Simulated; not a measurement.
# Ga4SiP4: the cost of one run

Program: an electronic-structure code. Level of theory: DFT PBE+D3(BJ), scalar-relativistic, plane waves, PAW. These are calculated values, not measurements.

3 further runs of the same task are left out: 1 that didn't finish, 2 set aside as unsound or not needed.

### 1 The structure to begin with

Symmetry: Cm, No. 8, monoclinic system. Conventional cell: a = 13.445 Å, b = 7.762 Å, c = 15.897 Å, α = 90.00°, β = 90.00°, γ = 90.00°. Ga (site symmetry 1) is surrounded by 3 P at 2.28 Å and 1 Si at 2.62 Å. Ga (site symmetry m) is surrounded by 3 P at 2.28 Å. Around P (site symmetry m) lie 3 Ga at 2.28 Å. Around P (site symmetry m) lie 3 Ga at 2.28 Å and 1 Si at 2.43 Å. P (site symmetry 1) has 3 Ga at 2.28 Å as nearest neighbours. Around Si (site symmetry m) lie 1 P at 2.43 Å and 2 Ga at 2.62 Å.

Structure file:

```cif
data_structure
_symmetry_space_group_name_H-M 'P 1'
_symmetry_Int_Tables_number 1
_cell_length_a 7.7624
_cell_length_b 7.7624
_cell_length_c 15.8968
_cell_angle_alpha 90.000
_cell_angle_beta 90.000
_cell_angle_gamma 120.000
_cell_volume 829.53
loop_
_atom_site_label
_atom_site_type_symbol
_atom_site_fract_x
_atom_site_fract_y
_atom_site_fract_z
_atom_site_occupancy
Ga1 Ga 0.16667 0.33333 0.27658 1
Ga2 Ga 0.16667 0.83333 0.27658 1
Ga3 Ga 0.66667 0.33333 0.27658 1
Ga4 Ga 0.66667 0.83333 0.27658 1
P1 P 0.33333 0.16667 0.25162 1
P2 P 0.33333 0.66667 0.25162 1
P3 P 0.83333 0.16667 0.25162 1
P4 P 0.83333 0.66667 0.25162 1
Si1 Si 0.16667 0.58333 0.38704 1
```


### 3 Plan of the scan

Atoms count from 1 in the order of the input.

Si is moved over the surface cell; relaxed at each place: the height of the adsorbate's atoms; substrate rigid; the origin of the map has the adsorbate above Ga1.

The axes are (1) position of Si9 along the first surface vector, from above Ga1: 6 values from 0.000 to 0.833, periodic; (2) position of Si9 along the second surface vector, from above Ga1: 6 values from 0.000 to 0.833, periodic.

Relaxed at each point: the height of the adsorbate's atoms; substrate rigid. Points are written as (first, second).

The two vectors of the plane (Å): (3.881, 0.000, 0.000); (-1.941, 3.361, 0.000).

(The set-up runs are not shown.)

### 4 The run at (0/6, 0/6) of the map's two axes

File input.yaml:

```yaml
crystal:
  lattice:
    - [7.7624158329, 0.0, 0.0]
    - [-3.8812079164, 6.722449306, 0.0]
    - [0.0, 0.0, 15.8968054059]
  atoms:
    - { symbol: Ga, position: [0.1666666667, 0.3333333333, 0.2765842126] }
    - { symbol: Ga, position: [0.1666666667, 0.8333333333, 0.2765842126] }
    - { symbol: Ga, position: [0.6666666667, 0.3333333333, 0.2765842126] }
    - { symbol: Ga, position: [0.6666666667, 0.8333333333, 0.2765842126] }
    - { symbol: P, position: [0.3333333333, 0.1666666667, 0.2516228826] }
    - { symbol: P, position: [0.3333333333, 0.6666666667, 0.2516228826] }
    - { symbol: P, position: [0.8333333333, 0.1666666667, 0.2516228826] }
    - { symbol: P, position: [0.8333333333, 0.6666666667, 0.2516228826] }
    - { symbol: Si, position: [0.1666666667, 0.3333333333, 0.4237835989], spin: 2.0 }
basis:
  ecutwfc: 420
kpoints:
  mp_grid: { grid: [6, 6, 1] }
hamiltonian:
  xc: pbe
  pseudopotentials: { kind: paw, paw: { folder: soft_1 } }
  dispersion: d3bj
scf:
  occupations: { method: gaussian, width: 0.05 }
output:
  forces: true
  eigenvalues: true
  populations: true
magnetization:
  spin_polarized: true
relax:
  adjacent_minimum: "off"
  f_tol: 0.025
  max_steps: 16
  constraints: [{ sites: [0, 1, 2, 3, 4, 5, 6, 7] }, { sites: [8], fix: xy }]
efield:
  axis: 3
  dipole_correction: true
  ramp_width: 0.04
```

Started as:

```console
> dft run input.yaml --threads 2 --pin off --max-ram 6144MiB --backend cpu --events-out ev --progress --plain --runs-dir out
```

What time and memory should one allow on 2 threads of Intel Xeon 6975P-C (Granite Rapids), shared host?

About 69 s, with a peak of 1.3 GiB.
